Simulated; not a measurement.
# BeAu: from a guess to a relaxed structure, part 2 of 2

Where does this trial cell of BeAu go when cell and atoms are let free?

DFT PBE, scalar-relativistic, plane waves, PAW. The steps go on from the part before.

### Step 4. Relaxation on the finer mesh

The end of the coarse run is made exact in the group found at a tolerance of 0.06 Å and reduced to its primitive cell.

input.yaml reads:

```yaml
crystal:
  lattice:
    - [0.0, 2.4272720573, 2.4272720573]
    - [2.4272720573, 0.0, 2.4272720573]
    - [2.4272720573, 2.4272720573, 0.0]
  atoms:
    - { symbol: Be, position: [0.0, 0.0, 0.0] }
    - { symbol: Au, position: [0.5, 0.5, 0.5] }
basis:
  ecutwfc: 420
kpoints:
  mp_grid: { grid: [20, 20, 20] }
hamiltonian:
  xc: pbe
scf:
  occupations: { method: gaussian, width: 0.1 }
output:
  forces: true
  stress: true
  eigenvalues: true
  write_density: true
  write_potential: true
  elf: true
  volumetric_format: npy
relax:
  adjacent_minimum: "off"
  f_tol: 0.01
  max_steps: 80
  cell: { stress_tol: 0.05 }
```

Started as:

```console
> dft run input.yaml --threads 1 --pin off --max-ram 2048MiB --backend cpu --events-out ev --progress --plain --runs-dir out
```

What it wrote, cut to the lines that bear on the results:

```text
Warning: RAYON_NUM_THREADS=1 ignored (pool sized by the plan → 1); use --threads N
[...]
Pseudopotentials: kind: paw
Pseudopotential: Be, paw, valence charge 2, recommended cutoff 420 eV (normal), Be.paw
Pseudopotential: Au, paw, valence charge 19, recommended cutoff 420 eV (normal), Au.paw
Functional definition: PBE
[...]
Crystal: 2 atoms, lattice volume = 28.601 Å³
Basis set: ecut = 420 eV, 537 PW (Γ), exchange–correlation on 48×48×48 points (8 copies of the dense FFT grid, shifted against one another)
Bands: 15, of which v1, the nominal top of the filled ones, is band 11 counted from 1 (10 counted from 0)
Symmetry: 48 space group operations
Space group: Fm-3m (ITA 225), of the structure as read, at distance tolerance 3.1e-5 Å
k-points: 256 of 8000
[...]
SCF iter   1: F=—  HF=-13241.898734 eV  |F-HF|=—  |Δ(HF+E_count)|=         —  Δρ=3.01e-3  dr2=3.70e-3  ethr=1.77e-3  ⟨swp⟩=5.1  Hψ=19999  notcnv=0
[...]
--- Forces (eV/Å), atoms counted from 1 ---
  atom   1  Be    -0.00000000    -0.00000000    -0.00000000
  atom   2  Au     0.00000000     0.00000000    -0.00000000
[...]
--- Stress (GPa, compression-positive) ---
        0.039235      -0.000000       0.000000
        0.000000       0.039235      -0.000000
        0.000000       0.000000       0.039235
  P = ⅓ Tr σ = 0.0392 GPa (0.392 kbar)
--- Band table (eV; the first three rows and the last of 256) ---
  k-point 0: bands = ["-91.8212", "-43.2270", "-43.2270", "-43.2270", "4.6649", "9.3852", "9.3852", "9.3852", "9.6799", "9.6799", "19.2890", "19.2890", "19.2890", "25.7032", "29.2264"]
[...]
--- Relaxed structure (1 steps of the walk, 1 accepted, 1 SCFs on fresh bases) ---
  F+E_penalty+E_count = -13241.89806098 eV   max|allowed force component| = 4.026e-29 eV/Å   (the final SCF, on the basis selected at the relaxed cell)
  cell:  # Å, volume = 28.6013 Å³
    - [0.0, 2.4272720573, 2.4272720573]
    - [2.4272720573, 0.0, 2.4272720573]
    - [2.4272720573, 2.4272720573, 0.0]
  atoms:
    - { symbol: Be, position: [0.0, 0.0, 0.0] }
    - { symbol: Au, position: [0.5, 0.5, 0.5] }
```

It took 12 s on 1 thread of Arm Neoverse V1, shared host; peak memory 0.39 GiB.

Step by step:

| step | E - E(step 1) (eV/cell) | largest force component (eV/Å) | pressure (GPa) | volume (Å³) |
| --- | --- | --- | --- | --- |
| 1 | 0.0000 | 0.0000 | 0.04 | 28.60 |
| 2 | 0.0000 | 0.0000 | 0.04 | 28.60 |

Step 1 is the start. Step 2 repeats the geometry before it on a plane-wave basis chosen anew for that cell, so its energy need not be comparable with the rows above.

Lengths and angles in the start's conventional setting:

|  | before | after | change |
| --- | --- | --- | --- |
| a (Å) | 4.855 | 4.855 | 0.0 % |
| b (Å) | 4.855 | 4.855 | 0.0 % |
| c (Å) | 4.855 | 4.855 | 0.0 % |
| volume (Å³/atom) | 14.30 | 14.30 | 0.0 % |
| shortest distance (Å) | 2.427 | 2.427 | 0.0 % |
| space group (0.01 Å) | Fm-3m | Fm-3m | same |

Forces and stress were held to the start's 48 operations: a distortion of lower symmetry was not tested.

The maps below are laid out on this run's own conventional cell (a, b, c = 4.855, 4.855, 4.855 Å).

Density in a lattice plane of the grid's cell (edges 4.85 and 4.85 Å, at 0.000 of the third edge), which holds Be and Au.

Ten even steps from ' ' (0.04 e/Å³) to '@' (15.10 e/Å³):
```
                ..::++##%%##++::..              
                  ..--==++==--..                
                    ....::....                  
                                                
                                                
                                                
::....                                      ....
++==--..                                  ..--==
%%##++::..                              ..::++##
@@%%**--..                              ..--**%%
%%##++::..                              ..::++##
++==--..                                  ..--==
::....                                      ....
                                                
                                                
                                                
                    ....::....                  
                  ..--==++==--..                
                ..::++##%%##++::..              
                ..--**%%@@%%**--..              
```
Columns run along the first of these edges and rows up along the second, over one cell in 24 and 20 even steps from the bottom left corner. Atoms in the plane (fractional): Be at (0.00, 0.00), Be at (0.50, 0.50), Au at (0.00, 0.50), Au at (0.50, 0.00).

ELF in the same plane.

Ten even steps from ' ' (0.00) to '@' (0.80):
```
    ..--**++====++**##%%%%%%##**++====++**--..  
....--==++++======++**######**++======++++==--..
++++++======----====++++++++++====----======++++
****++==----::------==========------::----==++**
========--::::::--==============--::::::--======
======------::----==++******++==----::------====
++++++====----======++++++++++======----====++++
####**++======++++==--......--==++++======++**##
%%%%##**++====++**--..      ..--**++====++**##%%
@@@@##**++====****--          --****====++**##@@
%%%%##**++====++**--..      ..--**++====++**##%%
####**++======++++==--......--==++++======++**##
++++++====----======++++++++++======----====++++
======------::----==++******++==----::------====
========--::::::--==============--::::::--======
****++==----::------==========------::----==++**
++++++======----====++++++++++====----======++++
....--==++++======++**######**++======++++==--..
    ..--**++====++**##%%%%%%##**++====++**--..  
      --****====++**##@@@@@@##**++====****--    
```
Columns run along the first of these edges and rows up along the second, over one cell in 24 and 20 even steps from the bottom left corner. Atoms in the plane (fractional): Be at (0.00, 0.00), Be at (0.50, 0.50), Au at (0.00, 0.50), Au at (0.50, 0.00).

Both are smooth fields of the valence electrons: close to the nuclei they are not physical.

The highest ELF values outside the cores: 0.54 on the Be–Au line, 0.9 Å from Be.

### Step 5. Changed: dispersion d3bj

input.yaml: that of step 4 with these lines changed.

```diff
@@ -14,2 +14,3 @@
   xc: pbe
+  dispersion: d3bj
 scf:
@@ -18,12 +19,3 @@
   forces: true
+  eigenvalues: true
   stress: true
-  eigenvalues: true
-  write_density: true
-  write_potential: true
-  elf: true
-  volumetric_format: npy
-relax:
-  adjacent_minimum: "off"
-  f_tol: 0.01
-  max_steps: 80
-  cell: { stress_tol: 0.05 }
```

Started as:

```console
> dft run input.yaml --threads 1 --pin off --max-ram 2048MiB --backend cpu --events-out ev --progress --plain --runs-dir out
```

What it wrote, cut to the lines that bear on the results:

```text
Warning: RAYON_NUM_THREADS=1 ignored (pool sized by the plan → 1); use --threads N
[...]
Pseudopotentials: kind: paw
Pseudopotential: Be, paw, valence charge 2, recommended cutoff 420 eV (normal), Be.paw
Pseudopotential: Au, paw, valence charge 19, recommended cutoff 420 eV (normal), Au.paw
Functional definition: PBE
[...]
Crystal: 2 atoms, lattice volume = 28.601 Å³
Basis set: ecut = 420 eV, 537 PW (Γ), exchange–correlation on 48×48×48 points (8 copies of the dense FFT grid, shifted against one another)
Bands: 15, of which v1, the nominal top of the filled ones, is band 11 counted from 1 (10 counted from 0)
Symmetry: 48 space group operations
Space group: Fm-3m (ITA 225), of the structure as read, at distance tolerance 3.1e-5 Å
k-points: 256 of 8000
[...]
SCF iter   1: F=—  HF=-13242.787014 eV  |F-HF|=—  |Δ(HF+E_count)|=         —  Δρ=3.01e-3  dr2=3.70e-3  ethr=1.77e-3  ⟨swp⟩=5.1  Hψ=19999  notcnv=0
[...]
SCF iter   6: F=-13242.786342 eV  HF=-13242.786342 eV  |F-HF|=5.20e-10  |Δ(HF+E_count)|=   1.97e-8  Δρ=4.08e-6  dr2=4.54e-9  ethr=4.76e-10  ⟨swp⟩=5.5  Hψ=13817  notcnv=0
[...]
SCF converged after 6 iterations
Free energy (F): -13242.786342 eV
[...]
E sigma→0 (E₀):  -13242.785031 eV
Entropy (-TS):   -0.002622 eV (-1.311 meV/atom)
Fermi energy:    14.444397 eV
[...]
--- Forces (eV/Å), atoms counted from 1 ---
  atom   1  Be    -0.00000000     0.00000000     0.00000000
  atom   2  Au     0.00000000    -0.00000000     0.00000000
[...]
--- Stress (GPa, compression-positive) ---
       -4.959935      -0.000000       0.000000
       -0.000000      -4.959935       0.000000
        0.000000       0.000000      -4.959935
  P = ⅓ Tr σ = -4.9599 GPa (-49.599 kbar)
--- Band table (eV; the first three rows and the last of 256) ---
  k-point 0: bands = ["-91.8212", "-43.2270", "-43.2270", "-43.2270", "4.6649", "9.3852", "9.3852", "9.3852", "9.6799", "9.6799", "19.2891", "19.2891", "19.2891", "25.7033", "29.2265"]
[...]
```

It took 4.5 s on 1 thread of Arm Neoverse V1, shared host; peak memory 0.37 GiB.

```tsv
run	ending	energy change	pressure (GPa)	gap (eV)	force (eV/Å)	cycles	time
step 4	converged	0	0.0	0.00	0.00	-	12 s
variant	converged	-444.1 meV/atom (offset of the dispersion model)	-5.0	0.00	0.00	6	4.5 s
```

Changing the dispersion term moves the energy by -444.1 meV/atom, and the pressure goes from 0.0 to -5.0 GPa. The dispersion term adds attraction between atoms and pulls the pressure down.

### Step 6. Summary of results

The summary covers parts 1 to 2. Changes of volume or cell count from the first structure of part 1.

| quantity | value |
| --- | --- |
| symmetry at the end (tolerance 0.05 Å) | space group Fm-3m (No. 225) |
| conventional cell | a = 4.855 Å, b = 4.855 Å, c = 4.855 Å, α = 90.00°, β = 90.00°, γ = 90.00° |
| volume | 14.30 Å³/atom |
| energy over the elements | +0.10 eV/atom |
| gap on the mesh | none (metal) |

**Reading.** The space group Fm-3m (No. 225) is kept, and the volume per atom grows by 29.0 % from the first guess. With a positive formation energy it can't be a ground state. No finished test with a distortion of lower symmetry is shown, so the end may be a saddle point. Spin-orbit coupling is left out for Au.
